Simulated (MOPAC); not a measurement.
# C3H9ClSi (SMILES CC(C)[SiH2]Cl): PM6-D3H4, part 2 of 2

MOPAC 23.2.5. The steps go on from the part before.

**3. The doublet cation: a structure relaxation at PM6-D3H4**

input.mop

```
PM6-D3H4 DISP CHARGE=1 CYCLES=300 GNORM=0.05 AUX(PRECISION=9) THREADS=1
C3H9ClSi optimise

C      0.060120 +1     1.010410 +1    -1.162645 +1
C     -0.452141 +1     0.171496 +1     0.018046 +1
C     -0.767999 +1    -1.267706 +1    -0.416725 +1
Si     0.700368 +1     0.237161 +1     1.493855 +1
Cl     2.565576 +1    -0.578796 +1     1.085699 +1
H      0.259201 +1     2.062032 +1    -0.852519 +1
H      0.997708 +1     0.571161 +1    -1.577744 +1
H     -0.707242 +1     1.021303 +1    -1.970979 +1
H     -1.411347 +1     0.645025 +1     0.399749 +1
H      0.146782 +1    -1.766008 +1    -0.815680 +1
H     -1.164909 +1    -1.867301 +1     0.434547 +1
H     -1.536344 +1    -1.251556 +1    -1.224076 +1
H      0.907770 +1     1.635905 +1     1.894613 +1
H      0.118451 +1    -0.524816 +1     2.607746 +1
```

Launch:

```console
$ mopac input.mop
```

input.out:

```text
MOPAC v23.2.5
PM6-D3H4 CALCULATION RESULTS

 *  PM6-D3H4   - CORRECT DISPERSION AND HYDROGEN BOND TERMS USING THE D3H4 METHOD
 *
 *
 *
 *                 CHARGE ON SYSTEM = +1
 *
 *
 *
 *  THREADS=1  - MULTI-THREADING NOT USED
 *  CYCLES=    - DO A MAXIMUM OF 300 STEPS
 *  GNORM      - EXIT WHEN GRADIENT NORM DROPS BELOW 0.050
 *  AUX        - OUTPUT AUXILIARY INFORMATION
 *  DISP       - PRINT DISPERSION AND HYDROGEN BOND ENERGIES
PM6-D3H4 DISP CHARGE=1 CYCLES=300 GNORM=0.05 AUX(PRECISION=9) THREADS=1
 C3H9ClSi optimise

   ATOM   CHEMICAL          X               Y               Z
  NUMBER   SYMBOL      (ANGSTROMS)     (ANGSTROMS)     (ANGSTROMS)

     1       C          0.06012000  *   1.01041000  *  -1.16264500  *
     2       C         -0.45214100  *   0.17149600  *   0.01804600  *
     3       C         -0.76799900  *  -1.26770600  *  -0.41672500  *
     4      Si          0.70036800  *   0.23716100  *   1.49385500  *
     5      Cl          2.56557600  *  -0.57879600  *   1.08569900  *
     6       H          0.25920100  *   2.06203200  *  -0.85251900  *
     7       H          0.99770800  *   0.57116100  *  -1.57774400  *
     8       H         -0.70724200  *   1.02130300  *  -1.97097900  *
     9       H         -1.41134700  *   0.64502500  *   0.39974900  *
    10       H          0.14678200  *  -1.76600800  *  -0.81568000  *
    11       H         -1.16490900  *  -1.86730100  *   0.43454700  *
    12       H         -1.53634400  *  -1.25155600  *  -1.22407600  *
    13       H          0.90777000  *   1.63590500  *   1.89461300  *
    14       H          0.11845100  *  -0.52481600  *   2.60774600  *

          CARTESIAN COORDINATES

    NO.       ATOM           X           Y           Z

     1         C          0.0601      1.0104     -1.1626
     2         C         -0.4521      0.1715      0.0180
     3         C         -0.7680     -1.2677     -0.4167
     4        Si          0.7004      0.2372      1.4939
     5        Cl          2.5656     -0.5788      1.0857
     6         H          0.2592      2.0620     -0.8525
     7         H          0.9977      0.5712     -1.5777
     8         H         -0.7072      1.0213     -1.9710
     9         H         -1.4113      0.6450      0.3997
    10         H          0.1468     -1.7660     -0.8157
    11         H         -1.1649     -1.8673      0.4345
    12         H         -1.5363     -1.2516     -1.2241
    13         H          0.9078      1.6359      1.8946
    14         H          0.1185     -0.5248      2.6077

           Empirical Formula: C3 H9 Si Cl  =    14 atoms

      MOLECULAR POINT GROUP   :   Cs

          UHF CALCULATION, NO. OF ALPHA ELECTRONS =   16
                           NO. OF BETA  ELECTRONS =   15

          Geometry optimization using EF

          DIAGONAL MATRIX USED AS START HESSIAN

 CYCLE:     1 TIME:   0.039 TIME LEFT:  2.00D  GRAD.:   162.179 HEAT:  170.3452
 CYCLE:     2 TIME:   0.008 TIME LEFT:  2.00D  GRAD.:   130.553 HEAT:  161.4763
 CYCLE:     3 TIME:   0.012 TIME LEFT:  2.00D  GRAD.:   109.095 HEAT:  160.8836
 CYCLE:     4 TIME:   0.012 TIME LEFT:  2.00D  GRAD.:    94.288 HEAT:  158.7810
 CYCLE:     5 TIME:   0.012 TIME LEFT:  2.00D  GRAD.:    42.390 HEAT:  155.5752
 CYCLE:     6 TIME:   0.008 TIME LEFT:  2.00D  GRAD.:    31.894 HEAT:  155.0552
 CYCLE:     7 TIME:   0.012 TIME LEFT:  2.00D  GRAD.:    24.154 HEAT:  154.7121
 CYCLE:     8 TIME:   0.008 TIME LEFT:  2.00D  GRAD.:    24.254 HEAT:  154.6397
 CYCLE:     9 TIME:   0.008 TIME LEFT:  2.00D  GRAD.:    15.244 HEAT:  154.2966
 CYCLE:    10 TIME:   0.012 TIME LEFT:  2.00D  GRAD.:    21.780 HEAT:  154.2301
 CYCLE:    11 TIME:   0.008 TIME LEFT:  2.00D  GRAD.:     8.092 HEAT:  153.9740
 CYCLE:    12 TIME:   0.008 TIME LEFT:  2.00D  GRAD.:     5.728 HEAT:  153.8803
 CYCLE:    13 TIME:   0.008 TIME LEFT:  2.00D  GRAD.:     5.334 HEAT:  153.8385
 CYCLE:    14 TIME:   0.008 TIME LEFT:  2.00D  GRAD.:     3.827 HEAT:  153.8064
 CYCLE:    15 TIME:   0.008 TIME LEFT:  2.00D  GRAD.:     4.388 HEAT:  153.7699
 CYCLE:    16 TIME:   0.008 TIME LEFT:  2.00D  GRAD.:     4.599 HEAT:  153.7270
 CYCLE:    17 TIME:   0.012 TIME LEFT:  2.00D  GRAD.:     3.944 HEAT:  153.7078
 CYCLE:    18 TIME:   0.004 TIME LEFT:  2.00D  GRAD.:     3.086 HEAT:  153.6934
 CYCLE:    19 TIME:   0.012 TIME LEFT:  2.00D  GRAD.:     2.946 HEAT:  153.6776
 CYCLE:    20 TIME:   0.008 TIME LEFT:  2.00D  GRAD.:     2.613 HEAT:  153.6625
 CYCLE:    21 TIME:   0.008 TIME LEFT:  2.00D  GRAD.:     2.204 HEAT:  153.6509
 CYCLE:    22 TIME:   0.008 TIME LEFT:  2.00D  GRAD.:     1.952 HEAT:  153.6393
 CYCLE:    23 TIME:   0.008 TIME LEFT:  2.00D  GRAD.:     1.859 HEAT:  153.6299
 CYCLE:    24 TIME:   0.012 TIME LEFT:  2.00D  GRAD.:     1.794 HEAT:  153.6208
 CYCLE:    25 TIME:   0.008 TIME LEFT:  2.00D  GRAD.:     1.563 HEAT:  153.6133
 CYCLE:    26 TIME:   0.008 TIME LEFT:  2.00D  GRAD.:     1.169 HEAT:  153.6079
 CYCLE:    27 TIME:   0.008 TIME LEFT:  2.00D  GRAD.:     0.869 HEAT:  153.6058
 CYCLE:    28 TIME:   0.008 TIME LEFT:  2.00D  GRAD.:     0.722 HEAT:  153.6046
 CYCLE:    29 TIME:   0.012 TIME LEFT:  2.00D  GRAD.:     0.728 HEAT:  153.6035
 CYCLE:    30 TIME:   0.008 TIME LEFT:  2.00D  GRAD.:     0.751 HEAT:  153.6022
 CYCLE:    31 TIME:   0.012 TIME LEFT:  2.00D  GRAD.:     0.814 HEAT:  153.6005
 CYCLE:    32 TIME:   0.008 TIME LEFT:  2.00D  GRAD.:     0.699 HEAT:  153.5993
 CYCLE:    33 TIME:   0.020 TIME LEFT:  2.00D  GRAD.:     1.137 HEAT:  153.5985
 CYCLE:    34 TIME:   0.016 TIME LEFT:  2.00D  GRAD.:     0.576 HEAT:  153.5968
 CYCLE:    35 TIME:   0.008 TIME LEFT:  2.00D  GRAD.:     0.370 HEAT:  153.5959
 CYCLE:    36 TIME:   0.008 TIME LEFT:  2.00D  GRAD.:     0.373 HEAT:  153.5953
 CYCLE:    37 TIME:   0.016 TIME LEFT:  2.00D  GRAD.:     0.452 HEAT:  153.5951
 CYCLE:    38 TIME:   0.016 TIME LEFT:  2.00D  GRAD.:     0.362 HEAT:  153.5948
 CYCLE:    39 TIME:   0.016 TIME LEFT:  2.00D  GRAD.:     0.381 HEAT:  153.5946
 CYCLE:    40 TIME:   0.012 TIME LEFT:  2.00D  GRAD.:     0.316 HEAT:  153.5943
 CYCLE:    41 TIME:   0.016 TIME LEFT:  2.00D  GRAD.:     0.342 HEAT:  153.5936
 CYCLE:    42 TIME:   0.012 TIME LEFT:  2.00D  GRAD.:     0.846 HEAT:  153.5949
 CYCLE:    43 TIME:   0.008 TIME LEFT:  2.00D  GRAD.:     0.404 HEAT:  153.5928
 CYCLE:    44 TIME:   0.012 TIME LEFT:  2.00D  GRAD.:     0.215 HEAT:  153.5926
 CYCLE:    45 TIME:   0.008 TIME LEFT:  2.00D  GRAD.:     0.190 HEAT:  153.5924
 CYCLE:    46 TIME:   0.008 TIME LEFT:  2.00D  GRAD.:     1.208 HEAT:  153.5936
 CYCLE:    47 TIME:   0.012 TIME LEFT:  2.00D  GRAD.:     0.329 HEAT:  153.5907
 CYCLE:    48 TIME:   0.008 TIME LEFT:  2.00D  GRAD.:     0.316 HEAT:  153.5904
 CYCLE:    49 TIME:   0.051 TIME LEFT:  2.00D  GRAD.:     0.959 HEAT:  153.5931
 CYCLE:    50 TIME:   0.012 TIME LEFT:  2.00D  GRAD.:     2.033 HEAT:  153.5992
 CYCLE:    51 TIME:   0.008 TIME LEFT:  2.00D  GRAD.:     0.561 HEAT:  153.5913
 CYCLE:    52 TIME:   0.008 TIME LEFT:  2.00D  GRAD.:     0.287 HEAT:  153.5897
 CYCLE:    53 TIME:   0.008 TIME LEFT:  2.00D  GRAD.:     0.381 HEAT:  153.5899
 CYCLE:    54 TIME:   0.008 TIME LEFT:  2.00D  GRAD.:     0.342 HEAT:  153.5898
 CYCLE:    55 TIME:   0.020 TIME LEFT:  2.00D  GRAD.:     1.758 HEAT:  153.5979
 CYCLE:    56 TIME:   0.008 TIME LEFT:  2.00D  GRAD.:     0.160 HEAT:  153.5892
 CYCLE:    57 TIME:   0.008 TIME LEFT:  2.00D  GRAD.:     0.175 HEAT:  153.5893
 CYCLE:    58 TIME:   0.012 TIME LEFT:  2.00D  GRAD.:     0.131 HEAT:  153.5893
 CYCLE:    59 TIME:   0.012 TIME LEFT:  2.00D  GRAD.:     0.162 HEAT:  153.5892
 CYCLE:    60 TIME:   0.016 TIME LEFT:  2.00D  GRAD.:     0.235 HEAT:  153.5892
 CYCLE:    61 TIME:   0.008 TIME LEFT:  2.00D  GRAD.:     0.172 HEAT:  153.5892
 CYCLE:    62 TIME:   0.012 TIME LEFT:  2.00D  GRAD.:     0.697 HEAT:  153.5932
 CYCLE:    63 TIME:   0.008 TIME LEFT:  2.00D  GRAD.:     0.078 HEAT:  153.5892
 CYCLE:    64 TIME:   0.008 TIME LEFT:  2.00D  GRAD.:     0.058 HEAT:  153.5892
 CYCLE:    65 TIME:   0.008 TIME LEFT:  2.00D  GRAD.:     0.130 HEAT:  153.5892
 CYCLE:    66 TIME:   0.012 TIME LEFT:  2.00D  GRAD.:     0.038 HEAT:  153.5892

     GRADIENT =  0.03801 IS LESS THAN CUTOFF =  0.05000

 -------------------------------------------------------------------------------
 PM6-D3H4 DISP CHARGE=1 CYCLES=300 GNORM=0.05 AUX(PRECISION=9) THREADS=1
 C3H9ClSi optimise

     GEOMETRY OPTIMISED USING EIGENVECTOR FOLLOWING (EF).
     SCF FIELD WAS ACHIEVED

                              PM6-D3H4 CALCULATION

          FINAL HEAT OF FORMATION =        153.58916 KCAL/MOL =     642.61705 KJ/MOL

          TOTAL ENERGY            =     -18688.04921 KCAL/MOL = ELECTRONIC ENERGY + CORE-CORE REPULSION
          ENERGY OF ATOMS         =      18833.27385 KCAL/MOL
                              SUM =        145.22464 KCAL/MOL
          DISPERSION ENERGY       =         -1.68862 KCAL/MOL
          H - H CORRECTION ENERGY =         10.05314 KCAL/MOL
                              SUM =        153.58916 KCAL/MOL = FINAL HEAT OF FORMATION

          TOTAL ENERGY            =       -810.39051 EV
          ELECTRONIC ENERGY       =      -3115.46872 EV
          CORE-CORE REPULSION     =       2305.07820 EV
          COSMO AREA              =        146.06 SQUARE ANGSTROMS
          COSMO VOLUME            =        146.49 CUBIC ANGSTROMS

          GRADIENT NORM           =          0.03801          =       0.01016 PER ATOM
          IONIZATION POTENTIAL    =         14.965838 EV
          ALPHA SOMO LUMO (EV)    =        -14.966 -5.290
          BETA  SOMO LUMO (EV)    =        -15.563 -7.286
          NO. OF ALPHA ELECTRONS  =         16
          NO. OF BETA  ELECTRONS  =         15
          MOLECULAR WEIGHT        =        108.6426         POINT GROUP:  C1

          MOLECULAR DIMENSIONS (Angstroms)

            Atom       Atom       Distance
            H    13    H    12     4.87627
            H     8    H    14     4.43428
           Cl     5    H     9     3.69399

          SCF CALCULATIONS        =         72

          WALL-CLOCK TIME         =      0.742 SECONDS
          COMPUTATION TIME        =      0.671 SECONDS

   ATOM   CHEMICAL          X               Y               Z
  NUMBER   SYMBOL      (ANGSTROMS)     (ANGSTROMS)     (ANGSTROMS)

     1       C          0.12086698  *   1.00855125  *  -1.12809553  *
     2       C         -0.52771876  *   0.16028238  *  -0.10079047  *
     3       C         -0.71134436  *  -1.28361799  *  -0.37815570  *
     4      Si          0.73528070  *   0.25804626  *   1.59630881  *
     5      Cl          2.47157483  *  -0.57567215  *   0.99398580  *
     6       H          0.36719177  *   2.05013993  *  -0.79262485  *
     7       H          1.03133733  *   0.54248559  *  -1.59394294  *
     8       H         -0.62733299  *   1.12693781  *  -1.97833007  *
     9       H         -1.32412601  *   0.65830619  *   0.53795546  *
    10       H          0.18835284  *  -1.77641440  *  -0.83733437  *
    11       H         -1.06121875  *  -1.89131563  *   0.49727725  *
    12       H         -1.53478326  *  -1.36702300  *  -1.16029707  *
    13       H          0.80905467  *   1.69590207  *   1.82348686  *
    14       H         -0.00957294  *  -0.54199271  *   2.56039649  *

                             CARTESIAN COORDINATES

   1    C        0.120866975     1.008551252    -1.128095525
   2    C       -0.527718756     0.160282379    -0.100790470
   3    C       -0.711344365    -1.283617989    -0.378155700
   4   Si        0.735280699     0.258046259     1.596308815
   5   Cl        2.471574832    -0.575672153     0.993985801
   6    H        0.367191772     2.050139929    -0.792624852
   7    H        1.031337331     0.542485588    -1.593942938
   8    H       -0.627332993     1.126937806    -1.978330071
   9    H       -1.324126015     0.658306188     0.537955463
  10    H        0.188352843    -1.776414397    -0.837334366
  11    H       -1.061218746    -1.891315628     0.497277252
  12    H       -1.534783264    -1.367023000    -1.160297071
  13    H        0.809054669     1.695902070     1.823486865
  14    H       -0.009572942    -0.541992711     2.560396487

           Empirical Formula: C3 H9 Si Cl  =    14 atoms

      MOLECULAR POINT GROUP   :   C1

          ALPHA EIGENVALUES
 -33.54731 -30.63127 -29.22746 -25.52561 -22.69728 -20.95517 -19.75201 -19.40571
 -18.20125 -17.62621 -17.52028 -17.24376 -16.97865 -16.31697 -15.62439 -14.96584
  -5.29025  -4.44973  -3.86797  -3.81303  -3.50397  -3.42020  -2.54088  -1.17510
  -1.00846  -0.58803  -0.31807  -0.14432   0.62435   0.64891   0.91673   0.92072
   1.62721   1.76235  83.03942  83.18266  83.25743  83.75711  83.75898

           BETA EIGENVALUES
 -33.35595 -30.53808 -29.11989 -25.22070 -22.42409 -20.71515 -19.25308 -19.24144
 -17.86519 -17.54271 -17.45107 -17.11267 -16.86132 -16.21423 -15.56278  -7.28594
  -5.13971  -4.31487  -3.77591  -3.53387  -3.45733  -3.40478  -2.36932  -0.89419
  -0.73880  -0.49796  -0.13546  -0.08809   0.71335   0.78509   0.94596   0.96365
   1.66849   1.80471  83.05936  83.20739  83.26896  83.77204  83.77335

              NET ATOMIC CHARGES AND DIPOLE CONTRIBUTIONS

  ATOM NO.   TYPE          CHARGE      No. of ELECS.   s-Pop       p-Pop       d-Pop
    1          C          -0.517314        4.5173     1.09455     3.42276
    2          C          -0.093910        4.0939     1.13051     2.96340
    3          C          -0.517278        4.5173     1.09455     3.42273
    4         Si           0.761480        3.2385     1.16389     1.46178     0.61285
    5         Cl          -0.108571        7.1086     1.99454     5.11139     0.00264
    6          H           0.200865        0.7991     0.79913
    7          H           0.209311        0.7907     0.79069
    8          H           0.234245        0.7658     0.76575
    9          H           0.196358        0.8036     0.80364
   10          H           0.209284        0.7907     0.79072
   11          H           0.200889        0.7991     0.79911
   12          H           0.234209        0.7658     0.76579
   13          H          -0.004776        1.0048     1.00478
   14          H          -0.004792        1.0048     1.00479
 DIPOLE           X         Y         Z       TOTAL
 POINT-CHG.    -4.134     1.713     0.610     4.517
 HYBRID        -0.109    -0.265    -0.928     0.971
 SUM           -4.244     1.447    -0.318     4.495

          ATOMIC ORBITAL ELECTRON POPULATIONS

     Atom    s        px        py        pz      x^2-y^2     xz        z^2       yz        xy
    1  C   1.09455   1.18086   1.14122   1.10068
    2  C   1.13051   0.97969   1.00141   0.98231
    3  C   1.09455   1.20558   1.01608   1.20107
    4 Si   1.16389   0.40417   0.66342   0.39419   0.18954   0.14161   0.07634   0.09531   0.11005
    5 Cl   1.99454   1.50292   1.79432   1.81415   0.00067   0.00073   0.00030   0.00018   0.00076
    6  H   0.79913
    7  H   0.79069
    8  H   0.76575
    9  H   0.80364
   10  H   0.79072
   11  H   0.79911
   12  H   0.76579
   13  H   1.00478
   14  H   1.00479

                    (SZ)    =    0.500000
                    (S**2)  =    0.753027

          ATOMIC ORBITAL SPIN POPULATIONS

    Atom   Total    s     px     py     pz   x^2-y^2  xz     z^2    yz     xy
         Atomic
    1  C  0.0055 -0.003  0.002 -0.005  0.012
    2  C  0.6961  0.016  0.390  0.026  0.264
    3  C  0.0054 -0.003  0.016 -0.018  0.011
    4 Si  0.1052 -0.001  0.010 -0.004  0.047  0.006  0.037  0.011  0.000 -0.001
    5 Cl  0.0195 -0.000  0.016 -0.000  0.004  0.000  0.000 -0.000 -0.000  0.000
    6  H  0.0053  0.005
    7  H  0.0099  0.010
    8  H  0.0488  0.049
    9  H  0.0079  0.008
   10  H  0.0098  0.010
   11  H  0.0054  0.005
   12  H  0.0489  0.049
   13  H  0.0162  0.016
   14  H  0.0162  0.016

 *                    *
 * JOB ENDED NORMALLY *
 *                    *

 TOTAL JOB TIME:             0.75 SECONDS

 == MOPAC DONE ==
```

Run time: 0.78 s. Hardware: 1 thread of Intel Xeon Platinum 8259CL at 2.50GHz (Skylake/Cascade Lake), shared host.

Steps, from the record of the run:

| step | energy from the first frame kept (eV) | largest force (eV/Å) |
| --- | --- | --- |
| 0 | 0.0000 | 5.2459 |
| 3 | -0.5015 | 2.4083 |
| 6 | -0.6779 | 0.7276 |
| 9 | -0.6988 | 0.5065 |
| 12 | -0.7158 | 0.1068 |
| 15 | -0.7206 | 0.1041 |
| 18 | -0.7228 | 0.0630 |
| 21 | -0.7244 | 0.0463 |
| 24 | -0.7256 | 0.0301 |
| 27 | -0.7259 | 0.0132 |
| 30 | -0.7261 | 0.0186 |
| 33 | -0.7263 | 0.0112 |
| 36 | -0.7264 | 0.0082 |
| 39 | -0.7264 | 0.0050 |
| 42 | -0.7265 | 0.0085 |
| 45 | -0.7264 | 0.0278 |
| 48 | -0.7264 | 0.0157 |
| 51 | -0.7266 | 0.0057 |
| 54 | -0.7262 | 0.0445 |
| 57 | -0.7266 | 0.0027 |
| 60 | -0.7266 | 0.0038 |
| 63 | -0.7266 | 0.0013 |
| 65 | -0.7266 | 0.0007 |

After the run. Bond lengths: C1–C2 1.482 Å, C2–C3 1.482 Å, C2–Si4 2.118 Å, Si4–Cl5 2.018 Å, C1–H6 1.122 Å, C1–H7 1.124 Å, C1–H8 1.139 Å, C2–H9 1.136 Å, C3–H10 1.124 Å, C3–H11 1.122 Å, C3–H12 1.139 Å, Si4–H13 1.458 Å, Si4–H14 1.458 Å. Some angles: C1–C2–C3 118.8°, C1–C2–Si4 105.6°, C3–C2–Si4 105.6°, C2–Si4–Cl5 104.8°, C1–C2–H9 116.5°, C3–C2–H9 116.5°, Si4–C2–H9 87.0°, C2–C1–H6 114.9°, C2–C1–H7 113.9°, C2–C1–H8 106.8°.

**4. Outcome**

The summary covers parts 1 to 2.

Level: PM6-D3H4.

```
                                                               quantity           value
                               run 1, PM6-D3H4: total energy at the end    -30.10192 Eh
                                         run 1, PM6-D3H4: dipole moment          2.02 D
                                           run 1, PM6-D3H4: HOMO energy        -9.94 eV
                                           run 1, PM6-D3H4: LUMO energy        -0.37 eV
                                         run 1, PM6-D3H4: HOMO–LUMO gap         9.56 eV
                                     run 1, PM6-D3H4: dispersion energy    -7.05 kJ/mol
                                     run 1, PM6-D3H4: heat of formation  -47.4 kcal/mol
                                doublet cation: total energy at the end    -29.78130 Eh
                             doublet cation: HOMO energy (over α and β)       -14.97 eV
                             doublet cation: LUMO energy (over α and β)        -7.29 eV
                                      doublet cation: dispersion energy    -7.07 kJ/mol
                                      doublet cation: heat of formation  153.6 kcal/mol
                                                   doublet cation: ⟨S²⟩           0.753
adiabatic ionisation energy (to the doublet cation, no zero-point term)        8.718 eV
```

In words: The adiabatic ionisation energy (to the doublet cation, no zero-point term) is 8.72 eV (841 kJ/mol). The optimisation (run 1, PM6-D3H4) took 44 steps and changed the energy by -0.126 eV. The optimisation (doublet cation) took 65 steps and changed the energy by -0.727 eV.
